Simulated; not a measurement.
# MoS2: the cell at several levels of theory, part 2 of 3

The system is a MoS2 bilayer, stacking AB', a generated structure that needn't be the ground state.

Plane waves.

**3. Relaxation with r2SCAN+rVV10**

Start: the result of step 2.

Input file input.yaml:

```yaml
crystal:
  lattice:
    - [3.1518205453, 0.0, 0.0]
    - [-1.5759102726, 2.7295566604, 0.0]
    - [0.0, 0.0, 43.3800358432]
  atoms:
    - { symbol: Mo, position: [0.3333333333, 0.6666666667, 0.2462493786] }
    - { symbol: S, position: [0.6666666667, 0.3333333333, 0.282357467] }
    - { symbol: S, position: [0.6666666667, 0.3333333333, 0.2101039357] }
    - { symbol: Mo, position: [0.0, 0.0, 0.3992088249] }
    - { symbol: S, position: [0.6666666667, 0.3333333333, 0.4353542677] }
    - { symbol: S, position: [0.6666666667, 0.3333333333, 0.3631007364] }
  periodic: [true, true, false]
kpoints:
  mp_grid: { grid: [12, 12, 1] }
hamiltonian:
  xc: r2scan
  dispersion: rvv10
scf:
  occupations: { method: fermi_dirac, width: 0.02 }
relax:
  f_tol: 0.005
  cell: {}
```

On the command line:

```console
> dft run input.yaml --threads 4 --pin off --max-ram 5529MiB --backend cpu --events-out ev --progress --plain --runs-dir out
```

Output:

```text
Warning: RAYON_NUM_THREADS=4 ignored (pool sized by the plan → 4); use --threads N
Engine: dft, aarch64-unknown-linux-gnu
Pseudopotentials: kind: paw
Pseudopotential: Mo, paw, valence charge 14, recommended cutoff 500 eV (meta_gga), Mo.paw
Pseudopotential: S, paw, valence charge 6, recommended cutoff 500 eV (meta_gga), S.paw
Functional definition: r2SCAN+rVV10
  parameter k0 = 0.174
  parameter k1 = 0.065
  parameter a1 = 4.9479
  exchange = r2scan_x(k0 = k0, k1 = k1, a1 = a1)
  correlation = r2scan_c + rvv10(11.95, 0.0093)
Crystal: 6 atoms, lattice volume = 373.202 Å³
Basis set: ecut = 500 eV, 9423 PW (Γ), exchange–correlation on 108×108×1440 points (64 copies of the dense FFT grid, shifted against one another)
Bands: 32, of which v1, the nominal top of the filled ones, is band 26 counted from 1 (25 counted from 0)
Symmetry: 12 space group operations
Space group: P-3m1 (ITA 164), of the structure as read, at distance tolerance 7.2e-5 Å
k-points: 19 of 144
Non-local potential: Mo, projectors of the file, l = 0: 3, l = 1: 2, l = 2: 2, l = 3: 1
Non-local potential: S, projectors of the file, l = 0: 2, l = 1: 2, l = 2: 2
PAW form: soft (Blöchl's): semilocal exchange-correlation on the pseudo side does not see the compensation charge
rVV10 density: all electrons in the spheres
PAW frozen core: Mo, regenerated for the run's functional (the file was generated under x = pbe(κ = 0.804, μ = 0.2195149727645171), c = pbe(β = 0.06672455060314922))
PAW frozen core: S, regenerated for the run's functional (the file was generated under x = pbe(κ = 0.804, μ = 0.2195149727645171), c = pbe(β = 0.06672455060314922))
PAW one-centre angular grid: Mo, 590 points (default); XC on 160 Gauss nodes
PAW one-centre angular grid: S, 302 points (default); XC on 160 Gauss nodes
Initial density: superposition of atomic densities (neutral atoms: chi_scale 0, normalization atom), corrected by the library's trained network
Initial wavefunctions: pseudopotential atomic-orbital guess
Functional: x = r2scan, c = r2scan + rvv10(b = 11.95, C = 0.0093); τ floored in thin density (d = 2e-4 eV/Å³)
SCF iter   1: F=—  HF=-13558.813300 eV  |F-HF|=—  |Δ(HF+E_count)|=         —  Δρ=5.31e-3  dr2=1.34e-1  dr2_τ=1.02e-1  ethr=1.77e-3  ⟨swp⟩=16.6  Hψ=4982  notcnv=0
preconditioner: auto → Resta (q_TF=auto, 1.964 Å⁻¹)  ε∞=3.0  [insulator: Δε(μ)=1.625 eV  Ē_g=8.255 eV  σ=0.020 eV  W_gap=1.00  n_scr=26 (ndim 8)  ℏωp=11.5 eV  f_vac=0.690  D(μ)=0.00/eV (n_scr^D=0)  ε∞_Penn≈3.0  vacuum switching on, ρ_ref=4.9e-3 e/Å³]
SCF iter   2: F=—  HF=-13558.907543 eV  |F-HF|=—  |Δ(HF+E_count)|=   9.42e-2  Δρ=3.40e-3  dr2=8.21e-2  dr2_τ=8.89e-3  ethr=2.58e-4  ⟨swp⟩=4.6  Hψ=1786  notcnv=0  defer=31
SCF iter   3: F=—  HF=-13558.901026 eV  |F-HF|=—  |Δ(HF+E_count)|=   6.52e-3  Δρ=2.04e-3  dr2=7.23e-3  dr2_τ=5.04e-4  ethr=1.58e-4  ⟨swp⟩=2.9  Hψ=957  notcnv=0  defer=31
SCF iter   4: F=—  HF=-13558.906088 eV  |F-HF|=—  |Δ(HF+E_count)|=   5.06e-3  Δρ=6.56e-4  dr2=3.51e-3  dr2_τ=2.37e-4  ethr=1.39e-5  ⟨swp⟩=3.7  Hψ=1516  notcnv=0  defer=31
SCF iter   5: F=—  HF=-13558.906148 eV  |F-HF|=—  |Δ(HF+E_count)|=   6.03e-5  Δρ=1.70e-4  dr2=3.35e-4  dr2_τ=1.92e-5  ethr=6.75e-6  ⟨swp⟩=2.9  Hψ=1114  notcnv=0  defer=30
SCF iter   6: F=—  HF=-13558.906184 eV  |F-HF|=—  |Δ(HF+E_count)|=   3.58e-5  Δρ=7.18e-5  dr2=1.47e-5  dr2_τ=2.36e-6  ethr=6.44e-7  ⟨swp⟩=3.1  Hψ=1149  notcnv=0  defer=30
SCF iter   7: F=—  HF=-13558.906096 eV  |F-HF|=—  |Δ(HF+E_count)|=   8.77e-5  Δρ=2.08e-5  dr2=1.22e-6  dr2_τ=1.41e-7  ethr=2.84e-8  ⟨swp⟩=3.9  Hψ=1570  notcnv=0  defer=30
SCF iter   8: F=—  HF=-13558.906099 eV  |F-HF|=—  |Δ(HF+E_count)|=   2.39e-6  Δρ=6.17e-6  dr2=1.48e-7  dr2_τ=6.68e-9  ethr=2.34e-9  ⟨swp⟩=3.6  Hψ=1509  notcnv=0  defer=30
SCF iter   9: F=-13558.906099 eV  HF=-13558.906099 eV  |F-HF|=2.48e-8  |Δ(HF+E_count)|=   4.63e-7  Δρ=1.30e-6  dr2=1.01e-8  dr2_τ=4.50e-10  ethr=1.92e-10  ⟨swp⟩=7.9  Hψ=3266  notcnv=0
SCF 1 converged in 9 iterations: F = -13558.906099 eV  dr2 = 1.01e-8
relax step   1: F+E_penalty+E_count = -13558.90609902 eV  Δ(F+E_penalty+E_count) = +0.000e0 eV  max|allowed force component| = 1.391e-1 eV/Å  Δτ_max = 0.0000 Å  P = +1.949 N/m  Ω = 373.202 Å³  fix = [c, alpha, beta]  reactions: c +0.000 N/m  (9 SCF iters, dr2 threshold 1.00e-7 eV, accepted)
Crystal: 6 atoms, lattice volume = 383.664 Å³
Basis set: ecut = 500 eV, 9717 PW (Γ), exchange–correlation on 108×108×1440 points (64 copies of the dense FFT grid, shifted against one another)
rVV10 density: all electrons in the spheres
Initial density: handed on by an earlier stage of this run
Initial wavefunctions: those handed on with the density
iter 1 solved again at ethr=6.13e-4 eV; its pass at ethr=3.10e-3 eV (dr2=3.19e-1 eV) is discarded
SCF iter   1: F=—  HF=-13557.675561 eV  |F-HF|=—  |Δ(HF+E_count)|=         —  Δρ=1.08e-2  dr2=3.17e-1  dr2_τ=5.20e0  ethr=6.13e-4  ⟨swp⟩=2.0  Hψ=5207  notcnv=0
preconditioner: auto → Resta (q_TF=auto, 1.955 Å⁻¹)  ε∞=3.0  [insulator: Δε(μ)=1.265 eV  Ē_g=8.129 eV  σ=0.020 eV  W_gap=1.00  n_scr=26 (ndim 8)  ℏωp=11.4 eV  f_vac=0.689  D(μ)=0.00/eV (n_scr^D=0)  ε∞_Penn≈3.0  vacuum switching on, ρ_ref=4.8e-3 e/Å³]
SCF iter   2: F=—  HF=-13558.884676 eV  |F-HF|=—  |Δ(HF+E_count)|=    1.21e0  Δρ=7.13e-3  dr2=1.75e-1  dr2_τ=1.65e-2  ethr=6.09e-4  ⟨swp⟩=3.3  Hψ=1378  notcnv=0
SCF iter   3: F=—  HF=-13558.902561 eV  |F-HF|=—  |Δ(HF+E_count)|=   1.79e-2  Δρ=4.42e-3  dr2=1.18e-1  dr2_τ=1.25e-2  ethr=3.36e-4  ⟨swp⟩=4.5  Hψ=1528  notcnv=0  defer=5
SCF iter   4: F=—  HF=-13558.897676 eV  |F-HF|=—  |Δ(HF+E_count)|=   4.89e-3  Δρ=7.78e-4  dr2=2.26e-3  dr2_τ=5.35e-4  ethr=2.28e-4  ⟨swp⟩=3.3  Hψ=1185  notcnv=0  defer=38
SCF iter   5: F=—  HF=-13558.897604 eV  |F-HF|=—  |Δ(HF+E_count)|=   7.23e-5  Δρ=3.53e-4  dr2=6.95e-4  dr2_τ=4.96e-5  ethr=4.35e-6  ⟨swp⟩=4.2  Hψ=1676  notcnv=0  defer=37
SCF iter   6: F=—  HF=-13558.897803 eV  |F-HF|=—  |Δ(HF+E_count)|=   1.99e-4  Δρ=1.93e-4  dr2=8.59e-4  dr2_τ=1.92e-5  ethr=1.34e-6  ⟨swp⟩=3.4  Hψ=1187  notcnv=0  defer=37
SCF iter   7: F=—  HF=-13558.897743 eV  |F-HF|=—  |Δ(HF+E_count)|=   6.00e-5  Δρ=7.44e-5  dr2=7.37e-5  dr2_τ=9.27e-7  ethr=1.34e-6  ⟨swp⟩=2.7  Hψ=851  notcnv=0  defer=35
SCF iter   8: F=—  HF=-13558.897659 eV  |F-HF|=—  |Δ(HF+E_count)|=   8.38e-5  Δρ=1.43e-5  dr2=8.40e-7  dr2_τ=5.89e-8  ethr=1.42e-7  ⟨swp⟩=3.4  Hψ=1216  notcnv=0  defer=35
SCF iter   9: F=-13558.897661 eV  HF=-13558.897661 eV  |F-HF|=9.91e-9  |Δ(HF+E_count)|=   1.44e-6  Δρ=3.81e-6  dr2=1.29e-7  dr2_τ=5.68e-9  ethr=1.15e-9  ⟨swp⟩=7.7  Hψ=3265  notcnv=0
SCF 2 converged in 9 iterations: F = -13558.897661 eV  dr2 = 1.29e-7
relax step   2: F+E_penalty+E_count = -13558.89766064 eV  Δ(F+E_penalty+E_count) = +8.438e-3 eV  max|allowed force component| = 2.973e-1 eV/Å  Δτ_max = 0.1942 Å  P = -1.708 N/m  Ω = 383.664 Å³  energy of the carried Pulay correction = -7.264e-4 eV  fix = [c, alpha, beta]  (9 SCF iters, dr2 threshold 6.00e-7 eV, rejected (line search))
Crystal: 6 atoms, lattice volume = 377.828 Å³
Basis set: ecut = 500 eV, 9537 PW (Γ), exchange–correlation on 108×108×1440 points (64 copies of the dense FFT grid, shifted against one another)
rVV10 density: all electrons in the spheres
iter 1 solved again at ethr=1.46e-4 eV; its pass at ethr=3.10e-3 eV (dr2=7.61e-2 eV) is discarded
SCF iter   1: F=—  HF=-13558.485047 eV  |F-HF|=—  |Δ(HF+E_count)|=         —  Δρ=5.49e-3  dr2=7.33e-2  dr2_τ=1.24e0  ethr=1.46e-4  ⟨swp⟩=3.4  Hψ=5078  notcnv=0
preconditioner: auto → Resta (q_TF=auto, 1.960 Å⁻¹)  ε∞=3.0  [insulator: Δε(μ)=1.484 eV  Ē_g=8.168 eV  σ=0.020 eV  W_gap=1.00  n_scr=26 (ndim 8)  ℏωp=11.5 eV  f_vac=0.688  D(μ)=0.00/eV (n_scr^D=0)  ε∞_Penn≈3.0  vacuum switching on, ρ_ref=4.8e-3 e/Å³]
SCF iter   2: F=—  HF=-13558.915439 eV  |F-HF|=—  |Δ(HF+E_count)|=   4.30e-1  Δρ=3.56e-3  dr2=3.90e-2  dr2_τ=4.25e-3  ethr=1.41e-4  ⟨swp⟩=3.7  Hψ=1376  notcnv=0  defer=4
SCF iter   3: F=—  HF=-13558.921321 eV  |F-HF|=—  |Δ(HF+E_count)|=   5.88e-3  Δρ=1.97e-3  dr2=2.74e-2  dr2_τ=2.22e-3  ethr=7.50e-5  ⟨swp⟩=4.7  Hψ=1486  notcnv=0  defer=4
SCF iter   4: F=—  HF=-13558.920147 eV  |F-HF|=—  |Δ(HF+E_count)|=   1.17e-3  Δρ=3.80e-4  dr2=8.64e-4  dr2_τ=1.17e-4  ethr=5.26e-5  ⟨swp⟩=3.6  Hψ=1199  notcnv=0  defer=4
SCF iter   5: F=—  HF=-13558.920354 eV  |F-HF|=—  |Δ(HF+E_count)|=   2.07e-4  Δρ=2.25e-4  dr2=9.97e-4  dr2_τ=3.39e-5  ethr=1.66e-6  ⟨swp⟩=3.7  Hψ=1528  notcnv=0  defer=2
SCF iter   6: F=—  HF=-13558.920272 eV  |F-HF|=—  |Δ(HF+E_count)|=   8.17e-5  Δρ=9.60e-5  dr2=3.50e-5  dr2_τ=2.16e-6  ethr=1.66e-6  ⟨swp⟩=2.3  Hψ=824  notcnv=0
SCF iter   7: F=—  HF=-13558.920287 eV  |F-HF|=—  |Δ(HF+E_count)|=   1.48e-5  Δρ=2.36e-5  dr2=3.41e-6  dr2_τ=4.60e-7  ethr=6.72e-8  ⟨swp⟩=3.5  Hψ=1483  notcnv=0
SCF iter   8: F=—  HF=-13558.920192 eV  |F-HF|=—  |Δ(HF+E_count)|=   9.47e-5  Δρ=6.55e-6  dr2=1.72e-7  dr2_τ=1.21e-8  ethr=6.56e-9  ⟨swp⟩=2.9  Hψ=1210  notcnv=0
SCF iter   9: F=—  HF=-13558.920193 eV  |F-HF|=—  |Δ(HF+E_count)|=   1.22e-7  Δρ=1.87e-6  dr2=2.06e-8  dr2_τ=2.78e-9  ethr=3.32e-10  ⟨swp⟩=3.9  Hψ=1580  notcnv=0
SCF iter  10: F=—  HF=-13558.920193 eV  |F-HF|=—  |Δ(HF+E_count)|=   2.64e-9  Δρ=4.30e-7  dr2=1.27e-9  dr2_τ=4.11e-11  ethr=3.96e-11  ⟨swp⟩=3.3  Hψ=1341  notcnv=0
SCF iter  11: F=—  HF=-13558.920193 eV  |F-HF|=—  |Δ(HF+E_count)|=   1.93e-9  Δρ=1.49e-7  dr2=2.57e-10  dr2_τ=1.61e-11  ethr=2.44e-12  ⟨swp⟩=3.8  Hψ=1502  notcnv=0
SCF iter  12: F=—  HF=-13558.920193 eV  |F-HF|=—  |Δ(HF+E_count)|=  8.00e-11  Δρ=6.90e-8  dr2=6.17e-11  dr2_τ=2.10e-12  ethr=1.00e-12  ⟨swp⟩=2.5  Hψ=926  notcnv=0
SCF iter  13: F=-13558.920193 eV  HF=-13558.920193 eV  |F-HF|=1.27e-11  |Δ(HF+E_count)|=  2.38e-10  Δρ=2.24e-8  dr2=5.10e-12  dr2_τ=3.91e-13  ethr=1.00e-12  ⟨swp⟩=10.1  Hψ=4160  notcnv=0
SCF 3 converged in 13 iterations: F = -13558.920193 eV  dr2 = 5.10e-12
relax step   3: F+E_penalty+E_count = -13558.92019260 eV  Δ(F+E_penalty+E_count) = -1.409e-2 eV  max|allowed force component| = 2.397e-2 eV/Å  Δτ_max = 0.0942 Å  P = +0.097 N/m  Ω = 377.828 Å³  energy of the carried Pulay correction = -3.237e-4 eV  fix = [c, alpha, beta]  reactions: c +0.000 N/m  (13 SCF iters, accepted)
Crystal: 6 atoms, lattice volume = 378.079 Å³
rVV10 density: all electrons in the spheres
iter 1 solved again at ethr=1.18e-7 eV; its pass at ethr=3.10e-3 eV (dr2=6.14e-5 eV) is discarded
SCF iter   1: F=—  HF=-13558.920124 eV  |F-HF|=—  |Δ(HF+E_count)|=         —  Δρ=9.57e-5  dr2=5.90e-5  dr2_τ=2.10e-4  ethr=1.18e-7  ⟨swp⟩=6.5  Hψ=4797  notcnv=1
preconditioner: auto → Resta (q_TF=auto, 1.960 Å⁻¹)  ε∞=3.0  [insulator: Δε(μ)=1.516 eV  Ē_g=8.150 eV  σ=0.020 eV  W_gap=1.00  n_scr=26 (ndim 8)  ℏωp=11.5 eV  f_vac=0.687  D(μ)=0.00/eV (n_scr^D=0)  ε∞_Penn≈3.0  vacuum switching on, ρ_ref=4.8e-3 e/Å³]
SCF iter   2: F=—  HF=-13558.920265 eV  |F-HF|=—  |Δ(HF+E_count)|=   1.41e-4  Δρ=7.51e-5  dr2=3.73e-5  dr2_τ=4.36e-6  ethr=1.14e-7  ⟨swp⟩=3.1  Hψ=1442  notcnv=0
SCF iter   3: F=—  HF=-13558.920260 eV  |F-HF|=—  |Δ(HF+E_count)|=   4.79e-6  Δρ=3.73e-5  dr2=3.77e-6  dr2_τ=3.49e-7  ethr=7.17e-8  ⟨swp⟩=2.8  Hψ=931  notcnv=0
SCF iter   4: F=—  HF=-13558.920170 eV  |F-HF|=—  |Δ(HF+E_count)|=   9.06e-5  Δρ=9.32e-6  dr2=6.08e-7  dr2_τ=5.35e-8  ethr=7.25e-9  ⟨swp⟩=3.6  Hψ=1430  notcnv=0
SCF iter   5: F=—  HF=-13558.920170 eV  |F-HF|=—  |Δ(HF+E_count)|=   2.25e-9  Δρ=4.21e-6  dr2=2.38e-7  dr2_τ=6.33e-9  ethr=1.17e-9  ⟨swp⟩=3.5  Hψ=1136  notcnv=0
SCF iter   6: F=-13558.920170 eV  HF=-13558.920170 eV  |F-HF|=6.60e-10  |Δ(HF+E_count)|=   1.83e-8  Δρ=2.08e-6  dr2=1.57e-8  dr2_τ=6.52e-10  ethr=6.91e-11  ⟨swp⟩=5.7  Hψ=3414  notcnv=0
SCF 4 converged in 6 iterations: F = -13558.920170 eV  dr2 = 1.57e-8
relax step   4: F+E_penalty+E_count = -13558.92016969 eV  Δ(F+E_penalty+E_count) = +2.290e-5 eV  max|allowed force component| = 2.197e-2 eV/Å  Δτ_max = 0.0022 Å  P = -0.151 N/m  Ω = 378.079 Å³  energy of the carried Pulay correction = -3.411e-4 eV  fix = [c, alpha, beta]  (6 SCF iters, dr2 threshold 3.59e-8 eV, rejected (line search))
Crystal: 6 atoms, lattice volume = 377.892 Å³
rVV10 density: all electrons in the spheres
iter 1 solved again at ethr=4.71e-8 eV; its pass at ethr=3.10e-3 eV (dr2=2.45e-5 eV) is discarded
SCF iter   1: F=—  HF=-13558.920227 eV  |F-HF|=—  |Δ(HF+E_count)|=         —  Δρ=6.85e-5  dr2=2.36e-5  dr2_τ=1.54e-4  ethr=4.71e-8  ⟨swp⟩=5.2  Hψ=4720  notcnv=0
preconditioner: auto → Resta (q_TF=auto, 1.960 Å⁻¹)  ε∞=3.0  [insulator: Δε(μ)=1.514 eV  Ē_g=8.155 eV  σ=0.020 eV  W_gap=1.00  n_scr=26 (ndim 8)  ℏωp=11.5 eV  f_vac=0.687  D(μ)=0.00/eV (n_scr^D=0)  ε∞_Penn≈3.0  vacuum switching on, ρ_ref=4.8e-3 e/Å³]
SCF iter   2: F=—  HF=-13558.920322 eV  |F-HF|=—  |Δ(HF+E_count)|=   9.51e-5  Δρ=5.41e-5  dr2=1.56e-5  dr2_τ=1.58e-6  ethr=4.55e-8  ⟨swp⟩=2.4  Hψ=1190  notcnv=0
SCF iter   3: F=—  HF=-13558.920320 eV  |F-HF|=—  |Δ(HF+E_count)|=   2.17e-6  Δρ=2.86e-5  dr2=2.70e-6  dr2_τ=3.10e-7  ethr=3.01e-8  ⟨swp⟩=3.1  Hψ=1072  notcnv=0
SCF iter   4: F=—  HF=-13558.920225 eV  |F-HF|=—  |Δ(HF+E_count)|=   9.43e-5  Δρ=1.11e-5  dr2=7.85e-7  dr2_τ=4.37e-8  ethr=5.19e-9  ⟨swp⟩=3.8  Hψ=1415  notcnv=0
SCF iter   5: F=—  HF=-13558.920225 eV  |F-HF|=—  |Δ(HF+E_count)|=   2.07e-9  Δρ=3.42e-6  dr2=1.79e-7  dr2_τ=5.79e-9  ethr=1.51e-9  ⟨swp⟩=2.6  Hψ=888  notcnv=0
SCF iter   6: F=—  HF=-13558.920225 eV  |F-HF|=—  |Δ(HF+E_count)|=   6.91e-9  Δρ=1.64e-6  dr2=9.42e-9  dr2_τ=2.97e-10  ethr=3.43e-10  ⟨swp⟩=3.3  Hψ=1145  notcnv=0
SCF iter   7: F=—  HF=-13558.920225 eV  |F-HF|=—  |Δ(HF+E_count)|=   2.60e-9  Δρ=5.36e-7  dr2=1.34e-9  dr2_τ=2.51e-10  ethr=1.81e-11  ⟨swp⟩=3.8  Hψ=1528  notcnv=0
SCF iter   8: F=—  HF=-13558.920225 eV  |F-HF|=—  |Δ(HF+E_count)|=  2.31e-10  Δρ=1.13e-7  dr2=5.71e-11  dr2_τ=5.05e-12  ethr=2.57e-12  ⟨swp⟩=3.5  Hψ=1201  notcnv=0
SCF iter   9: F=-13558.920225 eV  HF=-13558.920225 eV  |F-HF|=1.26e-10  |Δ(HF+E_count)|=  3.07e-10  Δρ=3.05e-8  dr2=7.03e-12  dr2_τ=1.31e-12  ethr=1.00e-12  ⟨swp⟩=10.7  Hψ=4544  notcnv=0
SCF 5 converged in 9 iterations: F = -13558.920225 eV  dr2 = 7.03e-12
relax step   5: F+E_penalty+E_count = -13558.92022536 eV  Δ(F+E_penalty+E_count) = -3.277e-5 eV  max|allowed force component| = 4.595e-3 eV/Å  Δτ_max = 0.0010 Å  P = -0.000 N/m  Ω = 377.892 Å³  energy of the carried Pulay correction = -3.282e-4 eV  fix = [c, alpha, beta]  reactions: c -0.000 N/m  (9 SCF iters, accepted)
rVV10 density: all electrons in the spheres
Initial wavefunctions: pseudopotential atomic-orbital guess (no wavefunctions were taken with the density)
iter 1 solved again at ethr=7.23e-8 eV; its pass at ethr=3.10e-3 eV (dr2=3.76e-5 eV) is discarded
SCF iter   1: F=—  HF=-13558.920457 eV  |F-HF|=—  |Δ(HF+E_count)|=         —  Δρ=1.38e-5  dr2=7.59e-8  dr2_τ=7.74e-7  ethr=7.23e-8  ⟨swp⟩=6.8  Hψ=8366  notcnv=0
preconditioner: auto → Resta (q_TF=auto, 1.960 Å⁻¹)  ε∞=3.0  [insulator: Δε(μ)=1.515 eV  Ē_g=8.155 eV  σ=0.020 eV  W_gap=1.00  n_scr=26 (ndim 8)  ℏωp=11.5 eV  f_vac=0.687  D(μ)=0.00/eV (n_scr^D=0)  ε∞_Penn≈3.0  vacuum switching on, ρ_ref=4.8e-3 e/Å³]
SCF iter   2: F=—  HF=-13558.920565 eV  |F-HF|=—  |Δ(HF+E_count)|=   1.08e-4  Δρ=7.22e-6  dr2=2.78e-8  dr2_τ=3.63e-8  ethr=1.46e-10  ⟨swp⟩=4.2  Hψ=1872  notcnv=0
SCF iter   3: F=—  HF=-13558.920566 eV  |F-HF|=—  |Δ(HF+E_count)|=   1.82e-7  Δρ=2.61e-6  dr2=3.62e-8  dr2_τ=3.66e-9  ethr=5.35e-11  ⟨swp⟩=3.8  Hψ=1401  notcnv=0
SCF iter   4: F=—  HF=-13558.920566 eV  |F-HF|=—  |Δ(HF+E_count)|=   7.63e-9  Δρ=2.70e-7  dr2=4.25e-10  dr2_τ=1.05e-10  ethr=5.35e-11  ⟨swp⟩=2.4  Hψ=889  notcnv=0
SCF iter   5: F=—  HF=-13558.920566 eV  |F-HF|=—  |Δ(HF+E_count)|=  6.02e-10  Δρ=1.58e-7  dr2=4.53e-11  dr2_τ=1.62e-11  ethr=1.00e-12  ⟨swp⟩=3.3  Hψ=1383  notcnv=0
SCF iter   6: F=—  HF=-13558.920566 eV  |F-HF|=—  |Δ(HF+E_count)|=  1.73e-10  Δρ=7.24e-8  dr2=1.05e-10  dr2_τ=5.02e-12  ethr=1.00e-12  ⟨swp⟩=10.9  Hψ=4574  notcnv=0
SCF iter   7: F=—  HF=-13558.920566 eV  |F-HF|=—  |Δ(HF+E_count)|=  2.36e-11  Δρ=5.86e-8  dr2=2.06e-11  dr2_τ=5.03e-12  ethr=1.00e-12  ⟨swp⟩=8.3  Hψ=4003  notcnv=0
SCF iter   8: F=-13558.920566 eV  HF=-13558.920566 eV  |F-HF|=5.46e-11  |Δ(HF+E_count)|=  1.82e-11  Δρ=8.32e-9  dr2=2.41e-13  dr2_τ=6.38e-14  ethr=1.00e-12  ⟨swp⟩=9.0  Hψ=3840  notcnv=0
SCF 6 converged in 8 iterations: F = -13558.920566 eV  dr2 = 2.41e-13
relax step   6: F+E_penalty+E_count = -13558.92056569 eV  Δ(F+E_penalty+E_count) = -3.403e-4 eV  max|allowed force component| = 4.595e-3 eV/Å  Δτ_max = 0.0000 Å  P = +0.001 N/m  Ω = 377.892 Å³  fix = [c, alpha, beta]  reactions: c +0.000 N/m  stress off target by 9.81e-4 N/m on what of the cell is left free  SCF on the basis re-selected at this cell (its energy is not comparable with the rows above)  (8 SCF iters)
basis re-selected at this cell: Δ(F+E_penalty+E_count) = -3.403e-4 eV, ΔP = +0.001 N/m vs the last step (what re-selecting the basis moved, of the pressure what is left beyond the Pulay correction that the steps carried, after the strain that the cell walked since its last selection, with what the two solves' SCF thresholds leave and, on support functions, any second-order correction that the steps lacked; it is no measure of the basis error at this ecutwfc). This SCF's stress stands 9.81e-4 N/m from its target on what of the cell is left free (relax.cell.stress_2d_tol is 5.00e-2 N/m) and its largest allowed force component is 4.59e-3 eV/Å (relax.f_tol is 5.00e-3 eV/Å): within both
SCF converged after 8 iterations
Free energy (F): -13558.920566 eV
Harris-Foulkes:  -13558.920566 eV  (|F-HF|=5.46e-11)
Internal energy: -13558.920566 eV  (E = F + TS)
E sigma→0 (E₀):  -13558.920566 eV
Fermi energy:    -5.166944 eV
--- Per-component energies (eV) ---
  E_band       = -1196.847940
  E_kinetic    = 1308.653518
  E_local      = -192656.905310  (includes V_loc(G=0)·N_el)
  E_nonlocal   = 396.604454
  E_hartree    = 95451.065656
  E_xc         = -719.475762
  E_vxc        = -890.975492  (∫ρ·V_xc dr)
  E_paw        = -8871.559465  (= ΣΔE_a)
  E_vpaw       = -308.165522  (= ΣTr[D̂ρ^β])
  E_aug_tail   = 0.000014  (compensation charges beyond the density's cutoff)
  E_vtau       = 51.809079  (kinetic-family band-sum trace: ∫τ·v_τ [+ j·A + Jᵃ·Aᵃ] dr)
  E_ewald      = 91533.577804
  E_core_change = -0.881474  (= ΣΔE_core)
  E_smearing   = -0.000000  (= −TS)
  E_closure    = 0.000000  (closes the sum)
  Σ components = -13558.920566   (vs F -13558.920566, Δ=0.00e0)
--- Forces (eV/Å), atoms counted from 1 ---
  atom   1  Mo     0.00000000     0.00000000    -0.00459453
  atom   2  S      0.00000000     0.00000000     0.00240524
  atom   3  S      0.00000000     0.00000000     0.00232967
  atom   4  Mo    -0.00000000    -0.00000000     0.00459453
  atom   5  S     -0.00000000    -0.00000000    -0.00232967
  atom   6  S     -0.00000000    -0.00000000    -0.00240524
  max |Σ_I F_I| component: 6.94e-18 eV/Å
--- 2D stress c σ (N/m, compression-positive) ---
        0.000981       0.000000      -0.000000
        0.000000       0.000981       0.000000
       -0.000000       0.000000       0.000000
  P = ½ c Tr σ = 0.0010 N/m
--- Relaxed structure (5 steps of the walk, 3 accepted, 1 SCFs on fresh bases) ---
  F+E_penalty+E_count = -13558.92056569 eV   max|allowed force component| = 4.595e-3 eV/Å   (the final SCF, on the basis selected at the relaxed cell)
  cell:  # Å, volume = 377.8919 Å³
    - [3.1715643121666255, -2.9048392943041537e-11, 4.940035457593299e-94]
    - [-1.5857821560581562, 2.7466552640869417, -7.441911221414942e-94]
    - [6.7992105557640125e-93, -7.901683121260662e-93, 43.3800358432]
  atoms:
    - { symbol: Mo, position: [0.3333333333333334, 0.6666666666666667, 0.2443413239769368] }
    - { symbol: S, position: [0.6666666666666667, 0.33333333333333337, 0.2802092587222008] }
    - { symbol: S, position: [0.6666666666666667, 0.33333333333333337, 0.20847359074685037] }
    - { symbol: Mo, position: [-4.1119371298148744e-18, 1.8503717075973278e-17, 0.4011168794563965] }
    - { symbol: S, position: [0.6666666666666667, 0.33333333333333337, 0.43698461268648303] }
    - { symbol: S, position: [0.6666666666666667, 0.33333333333333337, 0.36524894471113256] }
```

Wall time 1.9 min (4 threads of Arm Neoverse V1, shared host); peak memory 2 GiB.

Ionic steps:

| step | energy change (meV/atom) | largest force (eV/Å) | area (Å²/atom) |
| --- | --- | --- | --- |
| 1 | 0.0 | 0.1391 | 1.434 |
| 2* | 1.4 | 0.2973 | 1.474 |
| 3 | -2.3 | 0.0240 | 1.452 |
| 4* | -2.3 | 0.0220 | 1.453 |
| 5 | -2.4 | 0.0046 | 1.452 |
| 6 | -2.4 | 0.0046 | 1.452 |

A star marks a trial step that the optimiser took back.

The table lists every geometry solved, with passes on a fresh basis, whose energies don't compare exactly with the rows above.

|  | before | after | change |
| --- | --- | --- | --- |
| a (Å) | 3.152 | 3.172 | +0.63 % |
| area (Å²/atom) | 1.434 | 1.452 | +1.26 % |
| shortest distance (Å) | 2.401 | 2.403 | +0.08 % |
| thickness (Å) | 9.771 | 9.913 | +0.141 Å |

(Part 2 of 3 ends here.)
